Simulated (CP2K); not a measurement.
**GeSiH6O (SMILES [SiH3][O][GeH3]): AM1**

What is the energy change on altering one bond length of GeSiH6O at AM1? 

The calculation is run with CP2K 2026.2.

8 further runs of the same task are left out: 2 that didn't finish, 6 set aside as unsound or not needed.

### Step 1. Starting point

The species is GeSiH6O (9 atoms), meant as a singlet with charge 0. SMILES: `[SiH3][O][GeH3]`. The shape is that of a PBE0-D4/def2-TZVP optimisation.

Bond lengths: Si1–O2 1.633 Å, O2–Ge3 1.776 Å, Si1–H4 1.490 Å, Si1–H5 1.485 Å, Si1–H6 1.490 Å, Ge3–H7 1.532 Å, Ge3–H8 1.537 Å, Ge3–H9 1.538 Å. Some angles: Si1–O2–Ge3 134.7°, O2–Si1–H4 111.1°, O2–Si1–H5 108.1°, O2–Si1–H6 111.1°, O2–Ge3–H7 105.5°, O2–Ge3–H8 108.3°, O2–Ge3–H9 108.3°, H4–Si1–H5 109.4°, H4–Si1–H6 107.8°, H5–Si1–H6 109.4°.

### Step 2. The energy at AM1

Contents of molecule.pdb:

```
HETATM    1 Si   MOL A   1      -0.687   1.033  -0.921  1.00  0.00          SI
HETATM    2 O    MOL A   1       0.593   0.202  -0.339  1.00  0.00           O
HETATM    3 Ge   MOL A   1       0.810  -1.050   0.902  1.00  0.00          GE
HETATM    4 H    MOL A   1      -1.698   0.113  -1.514  1.00  0.00           H
HETATM    5 H    MOL A   1      -0.196   1.965  -1.967  1.00  0.00           H
HETATM    6 H    MOL A   1      -1.356   1.811   0.159  1.00  0.00           H
HETATM    7 H    MOL A   1       2.311  -1.356   0.917  1.00  0.00           H
HETATM    8 H    MOL A   1      -0.019  -2.280   0.498  1.00  0.00           H
HETATM    9 H    MOL A   1       0.329  -0.484   2.249  1.00  0.00           H
END
```

Contents of mol.inp:

```
&GLOBAL
   PROJECT_NAME mol
   RUN_TYPE ENERGY
   PRINT_LEVEL MEDIUM
&END GLOBAL

&FORCE_EVAL
   METHOD Quickstep
   &DFT
      &QS
         METHOD AM1
         EPS_DEFAULT 1.0E-10
         &SE
            &COULOMB
               CUTOFF [angstrom] 50
               RC_RANGE [angstrom] 0
            &END COULOMB
            &EXCHANGE
               CUTOFF [angstrom] 50
               RC_RANGE [angstrom] 0
            &END EXCHANGE
         &END SE
      &END QS
      &POISSON
         PERIODIC NONE
         POISSON_SOLVER ANALYTIC
      &END POISSON
      &SCF
         SCF_GUESS ATOMIC
         EPS_SCF 1.0E-07
         MAX_SCF 150
         ADDED_MOS 8
         &DIAGONALIZATION
            ALGORITHM STANDARD
         &END DIAGONALIZATION
         &MIXING
            METHOD DIRECT_P_MIXING
            ALPHA 0.4
         &END MIXING
      &END SCF
      &PRINT
         &MOMENTS
            PERIODIC F
            REFERENCE COM
            MAX_MOMENT 1
         &END MOMENTS
         &MO ON
            ENERGIES T
            OCCUPATION_NUMBERS T
            NDIGITS 6
            &EACH
               QS_SCF 0
            &END EACH
            ADD_LAST NUMERIC
         &END MO
         &HIRSHFELD OFF
         &END HIRSHFELD
      &END PRINT
   &END DFT
   &SUBSYS
      &CELL
         ABC 16 16.2 16.2
         PERIODIC NONE
      &END CELL
      &TOPOLOGY
         COORD_FILE_NAME molecule.pdb
         COORD_FILE_FORMAT PDB
         CONN_FILE_FORMAT OFF
         &CENTER_COORDINATES
         &END CENTER_COORDINATES
      &END TOPOLOGY
   &END SUBSYS
&END FORCE_EVAL
```

Launch:

```
$ OMP_NUM_THREADS=1 cp2k.psmp -i mol.inp -o mol.out
```

Log:

```text
CP2K| version string:                                       CP2K version 2026.2
[...]
 GLOBAL| Method name                                                        CP2K
[...]
 GLOBAL| Run type                                                         ENERGY
[...]
                             - Atoms:                                          9
[...]
                             - Spherical basis functions:                     18
[...]
 Number of electrons:                                                         20
[...]
     1 P_Mix/Diag. 0.40E+00    0.0     0.81200378       -17.1919020654 -1.72E+01
[...]
    23 DIIS/Diag.  0.25E-07    0.0     0.00000003       -20.9058835137  3.55E-15
  *** SCF run converged in    23 steps ***
  Core-core repulsion energy [eV]:                            923.94002404418893
  Core Hamiltonian energy [eV]:                              -885.64282757139722
  Two-electron integral energy [eV]:                        -1214.35043524814864
  Electronic energy [eV]:                                   -1492.81804519547154
  Total energy [eV]:                                         -568.87802115128250
  Atomic reference energy [eV]:                               566.90848766823751
  Heat of formation [kcal/mol]:                               -45.41852469078792
[...]
 SE_DIPOLE| Moment [Debye]          0.30472185       0.87611294      -0.96798466
 SE_DIPOLE| Derivative [a.u.]       0.00000000       0.00000000       0.00000000
 ENERGY| Total FORCE_EVAL ( QS ) energy [hartree]            -20.905883513683094
[...]
```

It took 1.1 s on 1 thread of Intel Xeon at 2.70GHz, shared host; peak memory 0.18 GiB.

### Step 3. The distorted shape, same level

Contents of molecule.pdb:

```
HETATM    1 Si   MOL A   1      -0.879   1.158  -1.009  1.00  0.00          SI
HETATM    2 O    MOL A   1       0.593   0.202  -0.339  1.00  0.00           O
HETATM    3 Ge   MOL A   1       0.810  -1.050   0.902  1.00  0.00          GE
HETATM    4 H    MOL A   1      -1.889   0.238  -1.602  1.00  0.00           H
HETATM    5 H    MOL A   1      -0.388   2.089  -2.054  1.00  0.00           H
HETATM    6 H    MOL A   1      -1.548   1.935   0.072  1.00  0.00           H
HETATM    7 H    MOL A   1       2.311  -1.356   0.917  1.00  0.00           H
HETATM    8 H    MOL A   1      -0.019  -2.280   0.498  1.00  0.00           H
HETATM    9 H    MOL A   1       0.329  -0.484   2.249  1.00  0.00           H
END
```

Contents of run.inp:

```
&GLOBAL
   PROJECT_NAME run
   RUN_TYPE ENERGY
   PRINT_LEVEL MEDIUM
&END GLOBAL

&FORCE_EVAL
   METHOD QS
   &DFT
      CHARGE 0
      MULTIPLICITY 1
      &QS
         METHOD AM1
         EPS_DEFAULT 1.0E-10
         &SE
            &COULOMB
               CUTOFF [angstrom] 50
               RC_RANGE [angstrom] 0
            &END COULOMB
            &EXCHANGE
               CUTOFF [angstrom] 50
               RC_RANGE [angstrom] 0
            &END EXCHANGE
         &END SE
      &END QS
      &POISSON
         PERIODIC NONE
         POISSON_SOLVER ANALYTIC
      &END POISSON
      &SCF
         SCF_GUESS ATOMIC
         EPS_SCF 1.0E-07
         MAX_SCF 150
         ADDED_MOS 8
         &DIAGONALIZATION
            ALGORITHM STANDARD
         &END DIAGONALIZATION
         &MIXING
            METHOD DIRECT_P_MIXING
            ALPHA 0.4
         &END MIXING
      &END SCF
      &PRINT
         &MOMENTS
            PERIODIC F
            REFERENCE COM
            MAX_MOMENT 1
         &END MOMENTS
         &MO ON
            ENERGIES T
            OCCUPATION_NUMBERS T
            NDIGITS 6
            &EACH
               QS_SCF 0
            &END EACH
            ADD_LAST NUMERIC
         &END MO
         &HIRSHFELD OFF
         &END HIRSHFELD
      &END PRINT
   &END DFT
   &SUBSYS
      &CELL
         ABC [angstrom] 16.2 16.4 16.3
         PERIODIC NONE
      &END CELL
      &TOPOLOGY
         COORD_FILE_NAME molecule.pdb
         COORD_FILE_FORMAT PDB
         CONN_FILE_FORMAT OFF
         &CENTER_COORDINATES
         &END CENTER_COORDINATES
      &END TOPOLOGY
   &END SUBSYS
&END FORCE_EVAL
```

Launch:

```
$ OMP_NUM_THREADS=1 cp2k.psmp -i run.inp > run.out 2>&1
```

Log:

```text
CP2K| version string:                                       CP2K version 2026.2
[...]
 GLOBAL| Method name                                                        CP2K
[...]
 GLOBAL| Run type                                                         ENERGY
[...]
                             - Atoms:                                          9
[...]
                             - Spherical basis functions:                     18
[...]
 Number of electrons:                                                         20
[...]
     1 P_Mix/Diag. 0.40E+00    0.0     0.80958245       -17.2872063674 -1.73E+01
[...]
    24 DIIS/Diag.  0.52E-07    0.0     0.00000002       -20.9009374919 -4.62E-14
  *** SCF run converged in    24 steps ***
  Core-core repulsion energy [eV]:                            890.53437657495954
  Core Hamiltonian energy [eV]:                              -884.06856293406520
  Two-electron integral energy [eV]:                        -1150.41849338927091
  Electronic energy [eV]:                                   -1459.27780962870065
  Total energy [eV]:                                         -568.74343305374111
  Atomic reference energy [eV]:                               566.90848766823751
  Heat of formation [kcal/mol]:                               -42.31484918392501
[...]
 SE_DIPOLE| Moment [Debye]          1.08812722       0.26155469      -0.50210508
 SE_DIPOLE| Derivative [a.u.]       0.00000000       0.00000000       0.00000000
 ENERGY| Total FORCE_EVAL ( QS ) energy [hartree]            -20.900937491891224
[...]
```

Wall time 1.1 s (1 thread of Intel Xeon at 2.70GHz, shared host); peak memory 0.19 GiB.

### Step 4. What came out

At AM1:

| quantity | value |
| --- | --- |
| first shape: total energy | -20.90588 Eh |
| first shape: dipole moment | 1.34 D |
| first shape: HOMO energy | -10.53 eV |
| first shape: LUMO energy | 0.66 eV |
| first shape: HOMO–LUMO gap | 11.19 eV |
| first shape: heat of formation | -45.4 kcal/mol |
| distorted shape: total energy | -20.90094 Eh |
| distorted shape: dipole moment | 1.23 D |
| distorted shape: HOMO energy | -10.45 eV |
| distorted shape: LUMO energy | 0.45 eV |
| distorted shape: HOMO–LUMO gap | 10.90 eV |
| distorted shape: heat of formation | -42.3 kcal/mol |
| energy change with the Si1–O2 bond stretched from 1.633 to 1.879 Å | 0.135 eV |

What this shows: With the Si1–O2 bond stretched from 1.633 to 1.879 Å the energy rises by 0.13 eV (3.1 kcal/mol). The first shape isn't relaxed at this level, so the change isn't measured from a minimum.
